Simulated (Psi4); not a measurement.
# BHOF2 (difluorohydroxyborane) at TPSS/def2-SVPD

What is the vertical singlet–triplet gap of BHOF2 (difluorohydroxyborane) at TPSS/def2-SVPD? 

The results are computed with Psi4 1.11.

1 further run of the same task is left out (it didn't finish).

### Step 1. The structure to begin with

BHOF2: 5 atoms, total charge 0, spin state singlet. As SMILES, `OB(F)F`. The shape is that of a PBE0-D4/def2-TZVP optimisation.

Bond lengths: O1–B2 1.345 Å, B2–F3 1.317 Å, B2–F4 1.327 Å, O1–H5 0.960 Å. Angles: O1–B2–F3 119.5°, O1–B2–F4 122.2°, F3–B2–F4 118.3°, B2–O1–H5 113.5°.

### Step 2. Energy and gradient at TPSS/def2-SVPD

Input file input.inp:

```
memory 2.2 GB

molecule {
  0 1
  O      0.038630     1.000750     0.174310
  B      0.105760    -0.342460     0.137210
  F      0.731030    -0.986880     1.100700
  F     -0.439530    -1.051930    -0.843330
  H     -0.435890     1.380520    -0.568880
  units angstrom
  symmetry c1
  no_reorient
  no_com
}

set basis def2-SVPD
set puream true
set e_convergence 1e-09
set d_convergence 1e-08
set scf_type pk
set dft_radial_points 99
set dft_spherical_points 590

e_tot, wfn = gradient('tpss', return_wfn=True)
oeprop(wfn, 'QUADRUPOLE', 'WIBERG_LOWDIN_INDICES', 'LOWDIN_CHARGES')
```

Started as:

```console
$ psi4 -n 1 input.inp input.out
```

input.out:

```text
Psi4 1.11 release

gradient() will perform analytic gradient computation.

   => Loading Basis Set <=

    Name: DEF2-SVPD
    Role: ORBITAL
    Keyword: BASIS

         ---------------------------------------------------------
                                   SCF
                              RKS Reference
                        1 Threads,   2098 MiB Core
         ---------------------------------------------------------

  ==> Geometry <==

    Molecular point group: c1
    Full point group: C1

    Geometry (in Angstrom), charge = 0, multiplicity = 1:

       Center              X                  Y                   Z               Mass
    ------------   -----------------  -----------------  -----------------  -----------------
         O            0.038630000000     1.000750000000     0.174310000000    15.994914619570
         B            0.105760000000    -0.342460000000     0.137210000000    11.009305360000
         F            0.731030000000    -0.986880000000     1.100700000000    18.998403162730
         F           -0.439530000000    -1.051930000000    -0.843330000000    18.998403162730
         H           -0.435890000000     1.380520000000    -0.568880000000     1.007825032230

  Running in c1 symmetry.

  Rotational constants: A =      0.34247  B =      0.27526  C =      0.15260 [cm^-1]
  Rotational constants: A =  10266.91592  B =   8252.04966  C =   4574.93696 [MHz]
  Nuclear repulsion =  112.725598717264262

  Charge       = 0
  Multiplicity = 1
  Electrons    = 32
  Nalpha       = 16
  Nbeta        = 16

  ==> Algorithm <==

  SCF Algorithm Type is PK.
  DIIS enabled.
  MOM disabled.
  Fractional occupation disabled.
  Guess Type is SAD.
  Energy threshold   = 1.00e-09
  Density threshold  = 1.00e-08
  Integral threshold = 1.00e-12

  ==> Primary Basis <==

  Basis Set: DEF2-SVPD
    Blend: DEF2-SVPD
    Number of shells: 39
    Number of basis functions: 97
    Number of Cartesian functions: 105
    Spherical Harmonics?: true
    Max angular momentum: 2

  ==> DFT Potential <==

   => LibXC <=

    Version 7.1.2

   => Composite Functional: TPSS <=

    TPSS Meta-GGA XC Functional

    Deriv               =              1
    GGA                 =           TRUE
    Meta                =           TRUE

    Exchange Hybrid     =          FALSE
    MP2 Hybrid          =          FALSE

   => Exchange Functionals <=

    1.0000   XC_MGGA_X_TPSS

   => Correlation Functionals <=

    1.0000   XC_MGGA_C_TPSS

   => LibXC Density Thresholds  <==

    XC_MGGA_C_TPSS:  1.00E-15
    XC_MGGA_X_TPSS:  1.00E-15

   => Molecular Quadrature <=

    Radial Scheme          =       TREUTLER
    Pruning Scheme         =           NONE
    Nuclear Scheme         =       TREUTLER

    Blocking Scheme        =         OCTREE
    BS radius alpha        =              1
    Pruning alpha          =              1
    Radial Points          =             99
    Spherical Points       =            590
    Total Points           =         283253
    Total Blocks           =           2116
    Max Points             =            256
    Max Functions          =             96
    Weights Tolerance      =       1.00E-15

  ==> Integral Setup <==

  Using in-core PK algorithm.
   Calculation information:
      Number of atoms:                   5
      Number of AO shells:              39
      Number of primitives:             65
      Number of atomic orbitals:       105
      Number of basis functions:        97

      Integral cutoff                 1.00e-12
      Number of threads:                 1

  Performing in-core PK
  Using 22595762 doubles for integral storage.
  We computed 300982 shell quartets total.
  Whereas there are 304590 unique shell quartets.

  ==> DiskJK: Disk-Based J/K Matrices <==

    J tasked:                  Yes
    K tasked:                   No
    wK tasked:                  No
    Memory [MiB]:              675
    Schwarz Cutoff:          1E-12

  Cached 33.4% of DFT collocation blocks in 0.600 [GiB].

  Minimum eigenvalue in the overlap matrix is 5.1046866788E-04.
  Reciprocal condition number of the overlap matrix is 6.8116785952E-05.
    Using symmetric orthogonalization.

  ==> Pre-Iterations <==

  SCF Guess: Superposition of Atomic Densities via on-the-fly atomic UHF (no occupation information).

   -------------------------
    Irrep   Nso     Nmo
   -------------------------
     A         97      97
   -------------------------
    Total      97      97
   -------------------------

  ==> Iterations <==

                        Total Energy        Delta E     RMS |[F,P]|

   @RKS iter SAD:  -299.90443794974186   -2.99904e+02   0.00000e+00
   @RKS iter   1:  -300.10710455529261   -2.02667e-01   8.59179e-03 ADIIS/DIIS
   @RKS iter   2:  -299.49526608220697    6.11838e-01   1.52132e-02 ADIIS/DIIS
   @RKS iter   3:  -300.34054115447134   -8.45275e-01   1.77683e-03 ADIIS/DIIS
   @RKS iter   4:  -300.34891506375106   -8.37391e-03   9.87897e-04 ADIIS/DIIS
   @RKS iter   5:  -300.35172148161126   -2.80642e-03   2.07834e-04 ADIIS/DIIS
   @RKS iter   6:  -300.35188295556429   -1.61474e-04   2.27534e-05 DIIS
   @RKS iter   7:  -300.35188438371915   -1.42815e-06   1.34806e-05 DIIS
   @RKS iter   8:  -300.35188492264098   -5.38922e-07   3.50203e-06 DIIS
   @RKS iter   9:  -300.35188495964900   -3.70080e-08   3.08328e-07 DIIS
   @RKS iter  10:  -300.35188496001996   -3.70960e-10   3.47400e-08 DIIS
   @RKS iter  11:  -300.35188496002428   -4.32010e-12   5.26339e-09 DIIS
  Energy and wave function converged.

  ==> Post-Iterations <==

   Electrons on quadrature grid:
      Ntotal   =   32.0000003835 ; deviation = 3.835e-07

    Orbital Energies [Eh]
    ---------------------

    Doubly Occupied:

       1A    -24.448506     2A    -24.443587     3A    -18.945978
       4A     -6.731491     5A     -1.153788     6A     -1.125031
       7A     -0.985604     8A     -0.559547     9A     -0.518148
      10A     -0.488086    11A     -0.453527    12A     -0.415869
      13A     -0.392810    14A     -0.379205    15A     -0.350954
      16A     -0.336693

    Virtual:

      17A     -0.026004    18A      0.013705    19A      0.031760
      20A      0.071734    21A      0.081098    22A      0.101284
      23A      0.107886    24A      0.128369    25A      0.157764
      26A      0.163894    27A      0.164955    28A      0.177543
      29A      0.214086    30A      0.234091    31A      0.236634
      32A      0.244274    33A      0.263307    34A      0.290404
      35A      0.313245    36A      0.333117    37A      0.340246
      38A      0.351093    39A      0.377692    40A      0.385303
      41A      0.391617    42A      0.429399    43A      0.458155
      44A      0.485815    45A      0.504633    46A      0.507575
      47A      0.535694    48A      0.580995    49A      0.593274
      50A      0.622841    51A      0.652954    52A      0.665278
      53A      0.715901    54A      0.721865    55A      0.766808
      56A      0.770791    57A      0.806667    58A      0.825513
      59A      0.862766    60A      0.949854    61A      0.953736
      62A      1.054214    63A      1.121135    64A      1.238462
      65A      1.337693    66A      1.383673    67A      1.446037
      68A      1.497556    69A      1.520827    70A      1.549078
      71A      1.589791    72A      1.608959    73A      1.656998
      74A      1.735634    75A      1.770256    76A      1.781678
      77A      1.851692    78A      1.928369    79A      1.985466
      80A      2.080913    81A      2.114455    82A      2.281701
      83A      2.866173    84A      2.963893    85A      3.004044
      86A      3.246779    87A      3.268273    88A      3.275332
      89A      3.297249    90A      3.337034    91A      3.346384
      92A      3.415839    93A      3.458665    94A      3.651992
      95A      3.800003    96A      3.875463    97A      3.966908

    Final Occupation by Irrep:
              A
    DOCC [    16 ]
    NA   [    16 ]
    NB   [    16 ]

  @RKS Final Energy:  -300.35188496002428

   => Energetics <=

    Nuclear Repulsion Energy =            112.7255987172642619
    One-Electron Energy =                -639.4299593504281347
    Two-Electron Energy =                 260.3802945490741649
    DFT Exchange-Correlation Energy =     -34.0278188759345426
    Empirical Dispersion Energy =           0.0000000000000000
    VV10 Nonlocal Energy =                  0.0000000000000000
    Total Energy =                       -300.3518849600242788

Computation Completed

Properties will be evaluated at   0.000000,   0.000000,   0.000000 [a0]

Properties computed using the SCF density matrix

 Multipole Moments:

 ------------------------------------------------------------------------------------
     Multipole            Electronic (a.u.)      Nuclear  (a.u.)        Total (a.u.)
 ------------------------------------------------------------------------------------

 L = 1.  Multiply by 2.5417464519 to convert [e a0] to [Debye]
 Dipole X            :         -6.0417381            5.7172719           -0.3244662
 Dipole Y            :         20.6730248          -20.1729587            0.5000662
 Dipole Z            :         -7.7154790            7.2338338           -0.4816452
 Magnitude           :                                                    0.7663724

 ------------------------------------------------------------------------------------

	total time  =         42 seconds =       0.70 minutes

         ------------------------------------------------------------
                                   SCF GRAD
         ------------------------------------------------------------

  ==> Geometry <==

    Molecular point group: c1
    Full point group: C1

    Geometry (in Angstrom), charge = 0, multiplicity = 1:

       Center              X                  Y                   Z               Mass
    ------------   -----------------  -----------------  -----------------  -----------------
         O            0.038630000000     1.000750000000     0.174310000000    15.994914619570
         B            0.105760000000    -0.342460000000     0.137210000000    11.009305360000
         F            0.731030000000    -0.986880000000     1.100700000000    18.998403162730
         F           -0.439530000000    -1.051930000000    -0.843330000000    18.998403162730
         H           -0.435890000000     1.380520000000    -0.568880000000     1.007825032230

  Nuclear repulsion =  112.725598717264262

  ==> Basis Set <==

  Basis Set: DEF2-SVPD
    Blend: DEF2-SVPD
    Number of shells: 39
    Number of basis functions: 97
    Number of Cartesian functions: 105
    Spherical Harmonics?: true
    Max angular momentum: 2

  ==> DirectJKGrad: Integral-Direct SCF Gradients <==

    Gradient:                    1
    J tasked:                  Yes
    K tasked:                   No
    wK tasked:                  No
    Integrals threads:           1
    Schwarz Cutoff:          1E-12

  ==> DFT Potential <==

   => LibXC <=

    Version 7.1.2

   => Composite Functional: TPSS <=

    TPSS Meta-GGA XC Functional

    Deriv               =              1
    GGA                 =           TRUE
    Meta                =           TRUE

    Exchange Hybrid     =          FALSE
    MP2 Hybrid          =          FALSE

   => Exchange Functionals <=

    1.0000   XC_MGGA_X_TPSS

   => Correlation Functionals <=

    1.0000   XC_MGGA_C_TPSS

   => LibXC Density Thresholds  <==

    XC_MGGA_C_TPSS:  1.00E-15
    XC_MGGA_X_TPSS:  1.00E-15

   => Molecular Quadrature <=

    Radial Scheme          =       TREUTLER
    Pruning Scheme         =           NONE
    Nuclear Scheme         =       TREUTLER

    Blocking Scheme        =         OCTREE
    BS radius alpha        =              1
    Pruning alpha          =              1
    Radial Points          =             99
    Spherical Points       =            590
    Total Points           =         283253
    Total Blocks           =           2116
    Max Points             =            256
    Max Functions          =             96
    Weights Tolerance      =       1.00E-15

  -Total Gradient:
     Atom            X                  Y                   Z
    ------   -----------------  -----------------  -----------------
       1       -0.004331313975    -0.004768798875    -0.007694919012
       2        0.000318283953    -0.005801747239    -0.000110513847
       3       -0.007400202682     0.007343301853    -0.011434738068
       4        0.006344693071     0.008475532577     0.011431859079
       5        0.005080760450    -0.005301785883     0.007822612784

	total time  =          8 seconds =       0.13 minutes

Properties will be evaluated at   0.000000,   0.000000,   0.000000 [a0]
OEProp: No title given, name of density matrix used for the following properties is 'SCF density'

 Multipole Moments:

 ------------------------------------------------------------------------------------
     Multipole            Electronic (a.u.)      Nuclear  (a.u.)        Total (a.u.)
 ------------------------------------------------------------------------------------

 L = 1.  Multiply by 2.5417464519 to convert [e a0] to [Debye]
 Dipole X            :         -6.0417381            5.7172719           -0.3244662
 Dipole Y            :         20.6730248          -20.1729587            0.5000662
 Dipole Z            :         -7.7154790            7.2338338           -0.4816452
 Magnitude           :                                                    0.7663724

 L = 2.  Multiply by 1.3450342976 to convert [e a0^2] to [Debye ang]
 Quadrupole XX       :        -39.6239698           24.3053369          -15.3186329
 Quadrupole XY       :          9.1504017          -10.0180252           -0.8676235
 Quadrupole XZ       :        -39.9195847           39.1110752           -0.8085095
 Quadrupole YY       :       -120.6062493          104.3773467          -16.2289025
 Quadrupole YZ       :          3.4767024           -5.0601319           -1.5834295
 Quadrupole ZZ       :        -80.5565417           64.1561187          -16.4004230
 Traceless XX        :         40.6382838          -39.9742639            0.6640199
 Traceless YY        :        -40.3439957           40.0977460           -0.2462497
 Traceless ZZ        :         -0.2942881           -0.1234821           -0.4177702

 ------------------------------------------------------------------------------------
  Lowdin Charges: (a.u.)
   Center  Symbol    Alpha    Beta     Spin     Total
       1     O     3.96570  3.96570  0.00000  0.06860
       2     B     2.46978  2.46978  0.00000  0.06044
       3     F     4.52385  4.52385  0.00000 -0.04771
       4     F     4.53210  4.53210  0.00000 -0.06421
       5     H     0.50856  0.50856  0.00000 -0.01713

  Total alpha = 16.00000, Total beta = 16.00000, Total charge =  0.00000

  Wiberg Bond Indices using Orthogonal Lowdin Orbitals:

  Irrep: 1 Size: 5 x 5

                 1                   2                   3                   4                   5

    1     0.00000000000000     1.54121460555285     0.33667127939983     0.32116787310172     1.29540742478822
    2     1.54121460555285     0.00000000000000     1.61106659340078     1.57857623720222     0.17397706202319
    3     0.33667127939983     1.61106659340078     0.00000000000000     0.31287343016402     0.02378863163892
    4     0.32116787310172     1.57857623720222     0.31287343016402     0.00000000000000     0.04825911989747
    5     1.29540742478822     0.17397706202319     0.02378863163892     0.04825911989747     0.00000000000000

  Atomic Valences:

 #  #
 Irrep: 1
      1:    3.494461182842617
      2:    4.904834498179044
      3:    2.284399934603549
      4:    2.260876660365434
      5:    1.541432238347795

    Psi4 run time: 0:00:50.34
```

Run time: 52 s. Hardware: 1 thread of Intel Xeon Platinum 8259CL at 2.50GHz (Skylake/Cascade Lake), shared host; peak memory 1 GiB.

(Part 1 of 2 ends here.)
